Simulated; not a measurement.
# Te: a trial structure relaxed, part 2 of 2

Aim: relax Te from this start, samarium (9R) type (R-3m, No. 166), and see where it ends.

DFT r2SCAN, scalar-relativistic, plane waves, PAW. The steps go on from the part before.

## 4. Relaxing cell and atoms

Input file input.yaml:

```yaml
crystal:
  lattice:
    - [2.1211063518, 1.2246213232, 6.8380244666]
    - [-2.1211063518, 1.2246213232, 6.8380244666]
    - [0.0, -2.4492426464, 6.8380244666]
  atoms:
    - { symbol: Te, position: [0.0, 0.0, 0.0] }
    - { symbol: Te, position: [0.245251189, 0.245251189, 0.245251189] }
    - { symbol: Te, position: [0.754748811, 0.754748811, 0.754748811] }
basis:
  ecutwfc: 500
kpoints:
  mp_grid: { grid: [12, 12, 12] }
hamiltonian:
  xc: r2scan
scf:
  occupations: { method: gaussian, width: 0.02 }
output:
  forces: true
  stress: true
  eigenvalues: true
relax:
  adjacent_minimum: "off"
  f_tol: 0.01
  max_steps: 80
  cell: { stress_tol: 0.05 }
```

Output:

```text
Warning: RAYON_NUM_THREADS=1 ignored (pool sized by the plan → 1); use --threads N
basis.fft_grid_basis auto: the FFT boxes are laid along the combinations [[1, 0, -1], [0, 1, -1], [0, 0, 1]] of the cell's own vectors, 4.242, 4.242 and 7.263 Å long. The dense box has 32×32×54 points. Along the cell's own vectors, as sized, it would have 54×54×54, 2.85 times as many. Of the 12 symmetry operations that the crystal satisfies within crystal.symmetry.tolerance (time reversal apart; of a slab, those that keep its plane) the dense box along the cell's own vectors carries 12, and the one as laid loses 8 of those. basis.fft_grid_basis: typed keeps the cell's own vectors: state it where this run's energies or levels are differenced outside the engine with another run's, or held beside a run that keeps those vectors.
Engine: dft, x86_64-unknown-linux-gnu
Pseudopotentials: kind: paw
Pseudopotential: Te, paw, valence charge 16, recommended cutoff 500 eV (meta_gga), Te.paw
Functional definition: r2SCAN
  parameter k0 = 0.174
  parameter k1 = 0.065
  parameter a1 = 4.9479
  exchange = r2scan_x(k0 = k0, k1 = k1, a1 = a1)
  correlation = r2scan_c
Crystal: 3 atoms, lattice volume = 106.573 Å³
Basis set: ecut = 500 eV, 2719 PW (Γ), FFT grids on a1−a3, a2−a3, a3, exchange–correlation on 128×128×216 points (64 copies of the dense FFT grid, shifted against one another)
Bands: 29, of which v1, the nominal top of the filled ones, is band 24 counted from 1 (23 counted from 0)
Symmetry: 12 space group operations
Space group: R-3m (ITA 166), of the structure as read, at distance tolerance 4.7e-5 Å
k-points: 189 of 1728
Non-local potential: Te, projectors of the file, l = 0: 2, l = 1: 2, l = 2: 2, l = 3: 2
PAW form: soft (Blöchl's): semilocal exchange-correlation on the pseudo side does not see the compensation charge
PAW frozen core: Te, regenerated for the run's functional (the file was generated under x = pbe(κ = 0.804, μ = 0.2195149727645171), c = pbe(β = 0.06672455060314922))
PAW one-centre angular grid: Te, 590 points (default); XC on 160 Gauss nodes
Initial density: superposition of atomic densities (neutral atoms: chi_scale 0, normalization atom), corrected by the library's trained network
Initial wavefunctions: pseudopotential atomic-orbital guess
Functional: x = r2scan, c = r2scan; τ floored in thin density (d = 2e-4 eV/Å³)
SCF iter   1: F=—  HF=-20984.177587 eV  |F-HF|=—  |Δ(HF+E_count)|=         —  Δρ=2.69e-3  dr2=1.34e-2  dr2_τ=2.13e-3  ethr=1.77e-3  ⟨swp⟩=8.1  Hψ=26339  notcnv=0
preconditioner: auto → Resta (q_TF=auto, 2.389 Å⁻¹)  ε∞=3.9  [insulator: Δε(μ)=0.367 eV  Ē_g=9.013 eV  σ=0.020 eV  W_gap=1.00  n_scr=28 (ndim 8)  ℏωp=15.3 eV  f_vac=0.040  D(μ)=0.00/eV (n_scr^D=0)  ε∞_Penn≈3.9]
SCF iter   2: F=—  HF=-20984.187935 eV  |F-HF|=—  |Δ(HF+E_count)|=   1.03e-2  Δρ=1.40e-3  dr2=1.33e-3  dr2_τ=4.38e-5  ethr=2.80e-5  ⟨swp⟩=3.0  Hψ=10054  notcnv=0  defer=189
SCF iter   3: F=—  HF=-20984.188670 eV  |F-HF|=—  |Δ(HF+E_count)|=   7.35e-4  Δρ=5.94e-4  dr2=2.10e-4  dr2_τ=1.25e-5  ethr=2.78e-6  ⟨swp⟩=2.0  Hψ=9664  notcnv=0  defer=189
SCF iter   4: F=—  HF=-20984.188840 eV  |F-HF|=—  |Δ(HF+E_count)|=   1.70e-4  Δρ=1.35e-4  dr2=1.34e-5  dr2_τ=2.48e-7  ethr=4.38e-7  ⟨swp⟩=2.0  Hψ=6804  notcnv=0  defer=189
SCF iter   5: F=—  HF=-20984.188854 eV  |F-HF|=—  |Δ(HF+E_count)|=   1.33e-5  Δρ=2.56e-5  dr2=8.50e-7  dr2_τ=1.16e-8  ethr=2.79e-8  ⟨swp⟩=2.0  Hψ=6990  notcnv=0  defer=189
SCF iter   6: F=-20984.188854 eV  HF=-20984.188854 eV  |F-HF|=1.48e-8  |Δ(HF+E_count)|=   4.95e-7  Δρ=5.42e-6  dr2=4.05e-8  dr2_τ=1.11e-9  ethr=2.08e-10  ⟨swp⟩=10.1  Hψ=24871  notcnv=0
SCF 1 converged in 6 iterations: F = -20984.188854 eV  dr2 = 4.05e-8
relax step   1: F+E_penalty+E_count = -20984.18885419 eV  Δ(F+E_penalty+E_count) = +0.000e0 eV  max|allowed force component| = 7.855e-3 eV/Å  Δτ_max = 0.0000 Å  P = +0.010 GPa  Ω = 106.573 Å³  (6 SCF iters, dr2 threshold 1.00e-7 eV, accepted)
Crystal: 3 atoms, lattice volume = 106.641 Å³
Basis set: ecut = 500 eV, 2725 PW (Γ), FFT grids on a1−a3, a2−a3, a3, exchange–correlation on 128×128×216 points (64 copies of the dense FFT grid, shifted against one another)
Initial density: handed on by an earlier stage of this run
Initial wavefunctions: those handed on with the density
iter 1 solved again at ethr=1.50e-7 eV; its pass at ethr=3.10e-3 eV (dr2=7.21e-5 eV) is discarded
SCF iter   1: F=—  HF=-20984.189344 eV  |F-HF|=—  |Δ(HF+E_count)|=         —  Δρ=2.35e-4  dr2=9.93e-5  dr2_τ=4.22e-4  ethr=1.50e-7  ⟨swp⟩=3.0  Hψ=34437  notcnv=0
preconditioner: auto → Resta (q_TF=auto, 2.388 Å⁻¹)  ε∞=3.9  [insulator: Δε(μ)=0.391 eV  Ē_g=9.010 eV  σ=0.020 eV  W_gap=1.00  n_scr=28 (ndim 8)  ℏωp=15.3 eV  f_vac=0.043  D(μ)=0.00/eV (n_scr^D=0)  ε∞_Penn≈3.9]
SCF iter   2: F=—  HF=-20984.190012 eV  |F-HF|=—  |Δ(HF+E_count)|=   6.68e-4  Δρ=1.29e-4  dr2=2.69e-5  dr2_τ=3.19e-7  ethr=1.50e-7  ⟨swp⟩=2.1  Hψ=9554  notcnv=0
SCF iter   3: F=—  HF=-20984.190013 eV  |F-HF|=—  |Δ(HF+E_count)|=   1.79e-6  Δρ=3.66e-5  dr2=1.77e-6  dr2_τ=4.11e-8  ethr=5.60e-8  ⟨swp⟩=2.0  Hψ=6997  notcnv=0
SCF iter   4: F=-20984.190016 eV  HF=-20984.190015 eV  |F-HF|=1.56e-7  |Δ(HF+E_count)|=   2.09e-6  Δρ=1.13e-5  dr2=1.45e-7  dr2_τ=3.20e-9  ethr=4.12e-10  ⟨swp⟩=4.0  Hψ=23243  notcnv=0
SCF 2 converged in 4 iterations: F = -20984.190016 eV  dr2 = 1.45e-7
relax step   2: F+E_penalty+E_count = -20984.19001563 eV  Δ(F+E_penalty+E_count) = -1.161e-3 eV  max|allowed force component| = 1.739e-2 eV/Å  Δτ_max = 0.0020 Å  P = -0.003 GPa  Ω = 106.641 Å³  energy of the carried Pulay correction = -8.473e-6 eV  (4 SCF iters, dr2 threshold 1.98e-7 eV, accepted)
Crystal: 3 atoms, lattice volume = 107.375 Å³
Basis set: ecut = 500 eV, 2731 PW (Γ), FFT grids on a1−a3, a2−a3, a3, exchange–correlation on 128×128×216 points (64 copies of the dense FFT grid, shifted against one another)
iter 1 solved again at ethr=1.60e-7 eV; its pass at ethr=3.10e-3 eV (dr2=7.66e-5 eV) is discarded
SCF iter   1: F=—  HF=-20984.184087 eV  |F-HF|=—  |Δ(HF+E_count)|=         —  Δρ=4.08e-4  dr2=8.71e-5  dr2_τ=6.49e-3  ethr=1.60e-7  ⟨swp⟩=3.0  Hψ=34889  notcnv=0
preconditioner: auto → Resta (q_TF=auto, 2.386 Å⁻¹)  ε∞=3.8  [insulator: Δε(μ)=0.421 eV  Ē_g=9.008 eV  σ=0.020 eV  W_gap=1.00  n_scr=28 (ndim 8)  ℏωp=15.2 eV  f_vac=0.048  D(μ)=0.00/eV (n_scr^D=0)  ε∞_Penn≈3.8]
SCF iter   2: F=—  HF=-20984.190397 eV  |F-HF|=—  |Δ(HF+E_count)|=   6.31e-3  Δρ=2.81e-4  dr2=5.79e-5  dr2_τ=1.16e-6  ethr=1.60e-7  ⟨swp⟩=3.0  Hψ=12332  notcnv=0
SCF iter   3: F=—  HF=-20984.190411 eV  |F-HF|=—  |Δ(HF+E_count)|=   1.40e-5  Δρ=1.02e-4  dr2=5.80e-6  dr2_τ=2.37e-7  ethr=1.21e-7  ⟨swp⟩=2.0  Hψ=6307  notcnv=0
SCF iter   4: F=—  HF=-20984.190413 eV  |F-HF|=—  |Δ(HF+E_count)|=   2.06e-6  Δρ=1.94e-5  dr2=4.27e-7  dr2_τ=2.42e-8  ethr=1.21e-8  ⟨swp⟩=2.0  Hψ=10010  notcnv=0
SCF iter   5: F=—  HF=-20984.190413 eV  |F-HF|=—  |Δ(HF+E_count)|=   1.99e-7  Δρ=7.94e-6  dr2=1.06e-7  dr2_τ=1.31e-9  ethr=8.90e-10  ⟨swp⟩=2.0  Hψ=9768  notcnv=0
SCF iter   6: F=-20984.190413 eV  HF=-20984.190413 eV  |F-HF|=3.54e-9  |Δ(HF+E_count)|=   6.89e-8  Δρ=3.16e-6  dr2=1.11e-8  dr2_τ=2.68e-10  ethr=3.94e-11  ⟨swp⟩=3.8  Hψ=19957  notcnv=0
SCF 3 converged in 6 iterations: F = -20984.190413 eV  dr2 = 1.11e-8
relax step   3: F+E_penalty+E_count = -20984.19041321 eV  Δ(F+E_penalty+E_count) = -3.976e-4 eV  max|allowed force component| = 1.089e-2 eV/Å  Δτ_max = 0.0184 Å  P = +0.047 GPa  Ω = 107.375 Å³  energy of the carried Pulay correction = -7.974e-5 eV  (6 SCF iters, dr2 threshold 1.89e-8 eV, accepted)
Crystal: 3 atoms, lattice volume = 107.409 Å³
iter 1 solved again at ethr=6.04e-9 eV; its pass at ethr=3.10e-3 eV (dr2=2.90e-6 eV) is discarded
SCF iter   1: F=—  HF=-20984.190390 eV  |F-HF|=—  |Δ(HF+E_count)|=         —  Δρ=4.89e-5  dr2=2.60e-6  dr2_τ=5.90e-5  ethr=6.04e-9  ⟨swp⟩=3.0  Hψ=29981  notcnv=0
preconditioner: auto → Resta (q_TF=auto, 2.386 Å⁻¹)  ε∞=3.8  [insulator: Δε(μ)=0.416 eV  Ē_g=9.008 eV  σ=0.020 eV  W_gap=1.00  n_scr=28 (ndim 8)  ℏωp=15.2 eV  f_vac=0.047  D(μ)=0.00/eV (n_scr^D=0)  ε∞_Penn≈3.8]
SCF iter   2: F=—  HF=-20984.190431 eV  |F-HF|=—  |Δ(HF+E_count)|=   4.11e-5  Δρ=3.11e-5  dr2=6.52e-7  dr2_τ=1.28e-8  ethr=5.41e-9  ⟨swp⟩=3.0  Hψ=9325  notcnv=0
SCF iter   3: F=—  HF=-20984.190431 eV  |F-HF|=—  |Δ(HF+E_count)|=   2.07e-7  Δρ=1.36e-5  dr2=1.42e-7  dr2_τ=2.19e-9  ethr=1.36e-9  ⟨swp⟩=2.1  Hψ=6144  notcnv=0
SCF iter   4: F=-20984.190431 eV  HF=-20984.190431 eV  |F-HF|=1.12e-9  |Δ(HF+E_count)|=   4.32e-8  Δρ=1.76e-6  dr2=2.84e-9  dr2_τ=8.45e-11  ethr=1.68e-11  ⟨swp⟩=4.0  Hψ=23377  notcnv=0
SCF 4 converged in 4 iterations: F = -20984.190431 eV  dr2 = 2.84e-9
relax step   4: F+E_penalty+E_count = -20984.19043148 eV  Δ(F+E_penalty+E_count) = -1.827e-5 eV  max|allowed force component| = 9.788e-4 eV/Å  Δτ_max = 0.0018 Å  P = -0.006 GPa  Ω = 107.409 Å³  energy of the carried Pulay correction = -8.294e-5 eV  (4 SCF iters, dr2 threshold 8.04e-9 eV, accepted)
Initial wavefunctions: pseudopotential atomic-orbital guess (no wavefunctions were taken with the density)
iter 1 solved again at ethr=5.41e-7 eV; its pass at ethr=3.10e-3 eV (dr2=2.60e-4 eV) is discarded
SCF iter   1: F=—  HF=-20984.190529 eV  |F-HF|=—  |Δ(HF+E_count)|=         —  Δρ=1.53e-5  dr2=2.29e-8  dr2_τ=1.12e-7  ethr=5.41e-7  ⟨swp⟩=3.0  Hψ=39589  notcnv=0
eigensolver tolerance schedule: the retry pair's looser diagonalisation over-reported the residual by 11333.58 of it (diagonalisation noise at an unbounded share of the residual, at the tolerance the schedule requests for it); recorded, not acted on — ethr = c·dr2/N_el stays at c = 1.0e-1
SCF iter   2: F=—  HF=-20984.190531 eV  |F-HF|=—  |Δ(HF+E_count)|=   1.16e-6  Δρ=7.70e-6  dr2=7.02e-9  dr2_τ=9.09e-9  ethr=4.78e-11  ⟨swp⟩=3.6  Hψ=11882  notcnv=0
SCF iter   3: F=—  HF=-20984.190531 eV  |F-HF|=—  |Δ(HF+E_count)|=   1.71e-7  Δρ=2.43e-6  dr2=9.63e-10  dr2_τ=8.35e-10  ethr=1.46e-11  ⟨swp⟩=2.0  Hψ=7182  notcnv=0
SCF iter   4: F=—  HF=-20984.190531 eV  |F-HF|=—  |Δ(HF+E_count)|=   1.74e-8  Δρ=2.75e-7  dr2=5.99e-11  dr2_τ=7.09e-12  ethr=2.01e-12  ⟨swp⟩=2.0  Hψ=7364  notcnv=0
SCF iter   5: F=-20984.190531 eV  HF=-20984.190531 eV  |F-HF|=2.55e-11  |Δ(HF+E_count)|=  2.91e-11  Δρ=1.16e-7  dr2=1.00e-11  dr2_τ=1.54e-12  ethr=1.00e-12  ⟨swp⟩=6.4  Hψ=24223  notcnv=0
SCF 5 converged in 5 iterations: F = -20984.190531 eV  dr2 = 1.00e-11
relax step   5: F+E_penalty+E_count = -20984.19053076 eV  Δ(F+E_penalty+E_count) = -9.927e-5 eV  max|allowed force component| = 9.834e-4 eV/Å  Δτ_max = 0.0000 Å  P = -0.005 GPa  Ω = 107.409 Å³  stress off target by 6.02e-3 GPa  SCF on the basis re-selected at this cell (its energy is not comparable with the rows above)  (5 SCF iters)
basis re-selected at this cell: Δ(F+E_penalty+E_count) = -9.927e-5 eV, ΔP = +0.001 GPa vs the last step (what re-selecting the basis moved, of the pressure what is left beyond the Pulay correction that the steps carried, after the strain that the cell walked since its last selection, with what the two solves' SCF thresholds leave and, on support functions, any second-order correction that the steps lacked; it is no measure of the basis error at this ecutwfc). This SCF's stress stands 6.02e-3 GPa from its target on what of the cell is left free (relax.cell.stress_tol is 5.00e-2 GPa) and its largest allowed force component is 9.83e-4 eV/Å (relax.f_tol is 1.00e-2 eV/Å): within both
SCF converged after 5 iterations
Free energy (F): -20984.190531 eV
Harris-Foulkes:  -20984.190531 eV  (|F-HF|=2.55e-11)
Internal energy: -20984.190531 eV  (E = F + TS)
E sigma→0 (E₀):  -20984.190531 eV
Fermi energy:    7.815793 eV
--- Per-component energies (eV) ---
  E_band       = -871.477501
  E_kinetic    = 538.477990
  E_local      = -4292.153589  (includes V_loc(G=0)·N_el)
  E_nonlocal   = -931.878432
  E_hartree    = 2649.546790
  E_xc         = -344.116875
  E_vxc        = -333.408185  (∫ρ·V_xc dr)
  E_paw        = -14058.152095  (= ΣΔE_a)
  E_vpaw       = -1172.236906  (= ΣTr[D̂ρ^β])
  E_aug_tail   = -0.000112  (compensation charges beyond the density's cutoff)
  E_vtau       = 20.628160  (kinetic-family band-sum trace: ∫τ·v_τ [+ j·A + Jᵃ·Aᵃ] dr)
  E_ewald      = -4546.768774
  E_core_change = 0.854566  (= ΣΔE_core)
  E_smearing   = -0.000000  (= −TS)
  E_closure    = 0.000000  (closes the sum)
  Σ components = -20984.190531   (vs F -20984.190531, Δ=0.00e0)
--- Forces (eV/Å), atoms counted from 1 ---
  atom   1  Te    -0.00000000     0.00000000    -0.00000000
  atom   2  Te    -0.00000000    -0.00000000     0.00098341
  atom   3  Te     0.00000000     0.00000000    -0.00098341
  max |Σ_I F_I| component: 5.78e-19 eV/Å
--- Stress (GPa, compression-positive) ---
       -0.006019       0.000000      -0.000000
        0.000000      -0.006019       0.000000
       -0.000000       0.000000      -0.004131
  P = ⅓ Tr σ = -0.0054 GPa (-0.054 kbar)
--- Band table (eV; the first three rows and the last of 189) ---
  k-point 0: bands = ["-31.2817", "-31.2751", "-31.2751", "-31.2676", "-31.2676", "-29.7952", "-29.7952", "-29.7930", "-29.7927", "-29.7927", "-29.7927", "-29.7906", "-29.7906", "-29.7900", "-29.7900", "-6.6104", "-3.6860", "-1.4926", "5.0783", "5.0783", "5.5833", "5.9275", "6.8406", "6.8406", "8.8700", "8.8700", "8.9407", "13.5572", "13.9607"]
  k-point 1: bands = ["-31.2816", "-31.2751", "-31.2751", "-31.2676", "-31.2675", "-29.7952", "-29.7951", "-29.7930", "-29.7929", "-29.7928", "-29.7926", "-29.7907", "-29.7905", "-29.7901", "-29.7899", "-6.5445", "-3.6493", "-1.5328", "4.4256", "4.9351", "5.3200", "6.3818", "6.8602", "6.9934", "8.6806", "8.9527", "9.1739", "13.5801", "13.7513"]
  k-point 2: bands = ["-31.2814", "-31.2751", "-31.2750", "-31.2674", "-31.2670", "-29.7954", "-29.7950", "-29.7934", "-29.7928", "-29.7928", "-29.7925", "-29.7907", "-29.7902", "-29.7901", "-29.7897", "-6.3497", "-3.5470", "-1.6772", "3.6220", "4.6142", "4.7215", "6.3631", "6.8308", "7.5201", "8.5379", "9.1958", "9.4791", "13.1166", "13.9510"]
  k-point 188: bands = ["-31.2817", "-31.2751", "-31.2751", "-31.2676", "-31.2676", "-29.7953", "-29.7953", "-29.7930", "-29.7927", "-29.7922", "-29.7922", "-29.7909", "-29.7909", "-29.7901", "-29.7901", "-6.5422", "-4.0606", "-0.8992", "4.3275", "5.0222", "5.0222", "7.0300", "7.0300", "7.5002", "8.0228", "8.7028", "8.7028", "13.2305", "14.2096"]
--- Relaxed structure (4 steps of the walk, 4 accepted, 1 SCFs on fresh bases) ---
  F+E_penalty+E_count = -20984.19053076 eV   max|allowed force component| = 9.834e-4 eV/Å   (the final SCF, on the basis selected at the relaxed cell)
  cell:  # Å, volume = 107.4093 Å³
    - [2.1125738604388937, 1.2196950870073624, 6.94748037662992]
    - [-2.1125738604388937, 1.2196950870073624, 6.94748037662992]
    - [4.353603367576655e-33, -2.439390174014725, 6.94748037662992]
  atoms:
    - { symbol: Te, position: [1.127501393583925e-19, 1.127501393583925e-19, 1.127501393583925e-19] }
    - { symbol: Te, position: [0.24615766476340564, 0.24615766476340564, 0.24615766476340564] }
    - { symbol: Te, position: [0.7538423352365944, 0.7538423352365944, 0.7538423352365944] }
```

Wall time 5.7 min (1 thread of an x86-64 CPU, shared host); peak memory 1 GiB.

Relaxation path:

```csv
step,E - E(step 1) (eV/cell),largest force component (eV/Å),pressure (GPa),volume (Å³)
1,0.0000,0.0079,0.01,106.57
2,-0.0012,0.0174,0.00,106.64
3,-0.0016,0.0109,0.05,107.37
4,-0.0016,0.0010,-0.01,107.41
5,-0.0017,0.0010,-0.01,107.41
```

Step 1 is the start. Step 5 repeats the geometry before it on a plane-wave basis chosen anew for that cell, so its energy need not be comparable with the rows above.

Lengths and angles in the start's conventional setting:

|  | before | after | change |
| --- | --- | --- | --- |
| a (Å) | 4.242 | 4.225 | -0.4 % |
| b (Å) | 4.242 | 4.225 | -0.4 % |
| c (Å) | 20.514 | 20.842 | +1.6 % |
| volume (Å³/atom) | 35.52 | 35.80 | +0.8 % |
| shortest distance (Å) | 3.044 | 3.042 | -0.1 % |
| space group (0.01 Å) | R-3m | R-3m | same |

Forces and stress were held to the start's 12 operations: a distortion of lower symmetry was not tested.

## 5. Results

What follows sums up all 2 parts. Changes of volume or cell count from the first structure of part 1.

```
           quantity                                                                        value
cell (conventional)  a = 4.225 Å, b = 4.225 Å, c = 20.842 Å, α = 90.00°, β = 90.00°, γ = 120.00°
        space group                                                               R-3m (No. 166)
             volume                                                                35.80 Å³/atom
    gap on the mesh                                                                      0.42 eV
```

**Reading.** The space group stayed R-3m, and from the first guess the volume went from 38.76 to 35.80 Å³/atom. Spin-orbit coupling is left out, which matters for the bands of Te.

These are semilocal Kohn-Sham gaps, which aren't the measured quantity. Such gaps usually fall short of the measured ones; spin-orbit coupling, left out here, narrows gaps with Te, so the two errors partly cancel.
